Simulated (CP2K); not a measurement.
# PM3 run of CH2NOSn (SMILES O=C=[N][SnH2])

What is the vertical doublet–quartet gap of CH2NOSn at PM3? 

Program for the calculation: CP2K 2026.2.

3 further runs of the same task are left out: 1 that didn't finish, 2 set aside as unsound or not needed.

## 1. The system as given

The species is CH2NOSn (6 atoms), meant as a doublet with charge 0. SMILES: `O=C=[N][SnH2]`. Geometry: relaxed at PBE0-D4/def2-TZVP.

Bond lengths: O1–C2 1.169 Å, C2–N3 1.200 Å, N3–Sn4 2.028 Å, Sn4–H5 1.720 Å, Sn4–H6 1.722 Å. Angles: O1–C2–N3 177.0°, C2–N3–Sn4 143.1°, N3–Sn4–H5 103.3°, N3–Sn4–H6 104.0°, H5–Sn4–H6 112.0°.

## 2. A single-point energy at PM3

File molecule.xyz:

```xyz
6

O      1.570300    -2.129800     1.227400
C      1.069400    -1.201300     0.724700
N      0.608600    -0.217300     0.215700
Sn    -1.068500     0.526400    -0.649600
H     -0.474600     1.299100    -2.067100
H     -1.663100     1.659000     0.502600
```

File run.inp:

```
&GLOBAL
   PROJECT run
   RUN_TYPE ENERGY
   PRINT_LEVEL MEDIUM
&END GLOBAL

&FORCE_EVAL
   METHOD Quickstep
   &DFT
      MULTIPLICITY 2
      UNRESTRICTED_KOHN_SHAM T
      &QS
         METHOD PM3
         EPS_DEFAULT 1.0E-10
         &SE
            &COULOMB
               CUTOFF [angstrom] 50
               RC_RANGE [angstrom] 0
            &END COULOMB
            &EXCHANGE
               CUTOFF [angstrom] 50
               RC_RANGE [angstrom] 0
            &END EXCHANGE
         &END SE
      &END QS
      &POISSON
         PERIODIC NONE
         POISSON_SOLVER ANALYTIC
      &END POISSON
      # SCF settings
      &SCF
         SCF_GUESS ATOMIC
         EPS_SCF 1.0E-06
         MAX_SCF 150
         ADDED_MOS 2
         &DIAGONALIZATION
            ALGORITHM STANDARD
         &END DIAGONALIZATION
         &MIXING
            METHOD DIRECT_P_MIXING
            ALPHA 0.4
         &END MIXING
      &END SCF
      # extra output
      &PRINT
         &MOMENTS
            PERIODIC F
            REFERENCE COM
            MAX_MOMENT 1
         &END MOMENTS
         &MO ON
            ENERGIES T
            OCCUPATION_NUMBERS T
            NDIGITS 6
            &EACH
               QS_SCF 0
            &END EACH
            ADD_LAST NUMERIC
         &END MO
         &HIRSHFELD OFF
         &END HIRSHFELD
      &END PRINT
   &END DFT
   # structure
   &SUBSYS
      &CELL
         ABC 11.2 11.8 11.3
         PERIODIC NONE
      &END CELL
      &TOPOLOGY
         COORD_FILE_NAME molecule.xyz
         COORD_FILE_FORMAT XYZ
         &CENTER_COORDINATES
         &END CENTER_COORDINATES
      &END TOPOLOGY
   &END SUBSYS
&END FORCE_EVAL
```

Started as:

```console
OMP_NUM_THREADS=1 cp2k.psmp run.inp > run.out
```

Output:

```text
CP2K| version string:                                       CP2K version 2026.2
[...]
 GLOBAL| Method name                                                        CP2K
[...]
 GLOBAL| Run type                                                         ENERGY
[...]
                             - Atoms:                                          6
[...]
                             - Spherical basis functions:                     18
[...]
 Number of electrons:                                                         11
[...]
     1 P_Mix/Diag. 0.40E+00    0.0     0.35124763       -20.5481560427 -2.05E+01
[...]
    26 DIIS/Diag.  0.18E-06    0.0     0.00000047       -25.1741890429  8.88E-13
  *** SCF run converged in    26 steps ***
  Core-core repulsion energy [eV]:                           1016.78518637167076
  Core Hamiltonian energy [eV]:                             -1088.43274935242425
  Two-electron integral energy [eV]:                        -1226.75391668761358
  Electronic energy [eV]:                                   -1701.80970769623104
  Total energy [eV]:                                         -685.02452132456028
  Atomic reference energy [eV]:                               685.76327789508719
  Heat of formation [kcal/mol]:                                17.03613258053556
[...]
 SE_DIPOLE| Moment [Debye]          2.33008874      -0.99863006       1.26021948
 SE_DIPOLE| Derivative [a.u.]       0.00000000       0.00000000       0.00000000
 ENERGY| Total FORCE_EVAL ( QS ) energy [hartree]            -25.174189042925533
[...]
```

It took 0.24 s on 1 thread of Arm Neoverse V2, shared host.

## 3. The quartet, same level

molecule.xyz is that of step 2.

File gas.inp:

```
&GLOBAL
 PROJECT_NAME gas
 RUN_TYPE ENERGY
 PRINT_LEVEL MEDIUM
&END GLOBAL

&FORCE_EVAL
 METHOD Quickstep
 &DFT
  MULTIPLICITY 4
  UKS T
  &QS
   METHOD PM3
   EPS_DEFAULT 1.0E-10
   &SE
    &COULOMB
     CUTOFF [angstrom] 50
     RC_RANGE [angstrom] 0
    &END COULOMB
    &EXCHANGE
     CUTOFF [angstrom] 50
     RC_RANGE [angstrom] 0
    &END EXCHANGE
   &END SE
  &END QS
  &POISSON
   PERIODIC NONE
   POISSON_SOLVER ANALYTIC
  &END POISSON
  &SCF
   SCF_GUESS ATOMIC
   EPS_SCF 1.0E-06
   MAX_SCF 150
   ADDED_MOS 2
   &DIAGONALIZATION
    ALGORITHM STANDARD
   &END DIAGONALIZATION
   &MIXING
    METHOD DIRECT_P_MIXING
    ALPHA 0.4
   &END MIXING
  &END SCF
  &PRINT
   &MOMENTS
    PERIODIC F
    REFERENCE COM
    MAX_MOMENT 1
   &END MOMENTS
   &MO ON
    ENERGIES T
    OCCUPATION_NUMBERS T
    NDIGITS 6
    &EACH
     QS_SCF 0
    &END EACH
    ADD_LAST NUMERIC
   &END MO
   &HIRSHFELD OFF
   &END HIRSHFELD
  &END PRINT
 &END DFT
 &SUBSYS
  &CELL
   ABC 11.2 11.8 11.3
   PERIODIC NONE
  &END CELL
  &TOPOLOGY
   COORD_FILE_NAME molecule.xyz
   COORD_FILE_FORMAT XYZ
   &CENTER_COORDINATES
   &END CENTER_COORDINATES
  &END TOPOLOGY
 &END SUBSYS
&END FORCE_EVAL
```

Started as:

```console
OMP_NUM_THREADS=1 cp2k.psmp -i gas.inp -o gas.out
```

Output:

```text
CP2K| version string:                                       CP2K version 2026.2
[...]
 GLOBAL| Method name                                                        CP2K
[...]
 GLOBAL| Run type                                                         ENERGY
[...]
                             - Atoms:                                          6
[...]
                             - Spherical basis functions:                     18
[...]
 Number of electrons:                                                         12
[...]
     1 P_Mix/Diag. 0.40E+00    0.0     0.40742163       -20.5481560427 -2.05E+01
[...]
    30 DIIS/Diag.  0.61E-06    0.0     0.00000072       -25.0845002812 -1.28E-11
  *** SCF run converged in    30 steps ***
  Core-core repulsion energy [eV]:                           1016.78518637167076
  Core Hamiltonian energy [eV]:                             -1071.53006559296659
  Two-electron integral energy [eV]:                        -1255.67817355989564
  Electronic energy [eV]:                                   -1699.36915237291464
  Total energy [eV]:                                         -682.58396600124377
  Atomic reference energy [eV]:                               685.76327789508719
  Heat of formation [kcal/mol]:                                73.31667980936852
[...]
 SE_DIPOLE| Moment [Debye]         -1.89485889       1.17065823      -1.17114563
 SE_DIPOLE| Derivative [a.u.]       0.00000000       0.00000000       0.00000000
 ENERGY| Total FORCE_EVAL ( QS ) energy [hartree]            -25.084500281185896
[...]
```

Run time: 0.24 s. Hardware: 1 thread of Arm Neoverse V2, shared host.

## 4. Summary of results

At PM3:

```
                                        quantity          value
                           doublet: total energy   -25.17419 Eh
                          doublet: dipole moment         2.83 D
     doublet: HOMO energy (highest over α and β)       -9.48 eV
      doublet: LUMO energy (lowest over α and β)       -2.76 eV
                      doublet: heat of formation  17.0 kcal/mol
                           quartet: total energy   -25.08450 Eh
                          quartet: dipole moment         2.52 D
     quartet: HOMO energy (highest over α and β)       -7.73 eV
      quartet: LUMO energy (lowest over α and β)       -3.46 eV
                      quartet: heat of formation  73.3 kcal/mol
vertical energy of the quartet above the doublet       2.441 eV
```

What this shows: At this shape the quartet lies 2.44 eV (56 kcal/mol) above the doublet.
